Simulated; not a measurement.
# CuW4S8: the cost of one run

Computed with an electronic-structure code (DFT PBE+D3(BJ), scalar-relativistic, plane waves, PAW, unless a step's input says otherwise).

6 further runs of the same task are left out: 1 that didn't finish, 5 set aside as unsound or not needed. Runs told in other sessions of the task aren't counted.

## (1) The system as given

It takes space group P-3m1 (No. 164, trigonal). The conventional cell has a = 3.169 Å, b = 3.169 Å, c = 32.000 Å, α = 90.00°, β = 90.00°, γ = 120.00°. W (site symmetry -3m) is surrounded by 6 S at 2.43 Å. S (site symmetry 3m) has 3 W at 2.43 Å in its first shell of neighbours.

As a file:

```cif
data_structure
_symmetry_space_group_name_H-M 'P 1'
_symmetry_Int_Tables_number 1
_cell_length_a 3.1687
_cell_length_b 3.1687
_cell_length_c 32.0000
_cell_angle_alpha 90.000
_cell_angle_beta 90.000
_cell_angle_gamma 120.000
_cell_volume 278.25
loop_
_atom_site_label
_atom_site_type_symbol
_atom_site_fract_x
_atom_site_fract_y
_atom_site_fract_z
_atom_site_occupancy
W1 W 0.00000 0.00000 0.50000 1
S1 S 0.33333 0.66667 0.54978 1
S2 S 0.66667 0.33333 0.45022 1
```

This sheet was relaxed beforehand with the same method; its gap on the mesh is none (metal).

## (2) The grid

Atoms count from 1 in the order of the input.

Cu is moved over the surface cell at a fixed height above a rigid substrate; the origin of the map has the adsorbate above S5; the height is held at 2.80 Å.

The axes are (1) position of Cu13 along the first surface vector, from above S5: 6 values from 0.000 to 0.833, periodic; (2) position of Cu13 along the second surface vector, from above S5: 6 values from 0.000 to 0.833, periodic.

Nothing else is relaxed. Points are written as (first, second).

The two vectors of the plane (Å): (3.169, 0.000, 0.000); (-1.584, 2.744, 0.000).

## (3) The run at (0/6, 0/6) of the map's two axes

A dipole layer in the vacuum cancels the field that periodic copies would set up if the slab's two faces differ.

Contents of input.yaml:

```yaml
crystal:
  lattice:
    - [6.3373523164, 0.0, 0.0]
    - [-3.1686761582, 5.4883080987, 0.0]
    - [0.0, 0.0, 20.2857339269]
  atoms:
    - { symbol: W, position: [0.0, 0.0, 0.2757044425] }
    - { symbol: W, position: [0.0, 0.5, 0.2757044425] }
    - { symbol: W, position: [0.5, 0.0, 0.2757044425] }
    - { symbol: W, position: [0.5, 0.5, 0.2757044425] }
    - { symbol: S, position: [0.1666666667, 0.3333333333, 0.3542259774] }
    - { symbol: S, position: [0.1666666667, 0.8333333333, 0.3542259774] }
    - { symbol: S, position: [0.6666666667, 0.3333333333, 0.3542259774] }
    - { symbol: S, position: [0.6666666667, 0.8333333333, 0.3542259774] }
    - { symbol: S, position: [0.3333333333, 0.1666666667, 0.1971829077] }
    - { symbol: S, position: [0.3333333333, 0.6666666667, 0.1971829077] }
    - { symbol: S, position: [0.8333333333, 0.1666666667, 0.1971829077] }
    - { symbol: S, position: [0.8333333333, 0.6666666667, 0.1971829077] }
    - { symbol: Cu, position: [0.1666666667, 0.3333333333, 0.4922540127], spin: 1.0 }
basis:
  ecutwfc: 420
kpoints:
  mp_grid: { grid: [6, 6, 1] }
hamiltonian:
  xc: pbe
  pseudopotentials: { kind: paw, paw: { folder: soft_1 } }
  dispersion: d3bj
scf:
  occupations: { method: gaussian, width: 0.1 }
output:
  forces: true
  eigenvalues: true
  populations: true
  write_density: true
  write_potential: true
  elf: true
  volumetric_format: npy
magnetization:
  spin_polarized: true
efield:
  axis: 3
  dipole_correction: true
  ramp_width: 0.04
```

Started as:

```bash
$ dft run input.yaml --threads 2 --pin off --max-ram 6144MiB --backend cpu --events-out ev --progress --plain --runs-dir out
```

**Question.** How long does this run take on 2 threads of Intel Xeon Platinum 8259CL at 2.50GHz (Skylake/Cascade Lake), shared host, and how much memory does it need?

About 80 s, with a peak of 1.4 GiB.
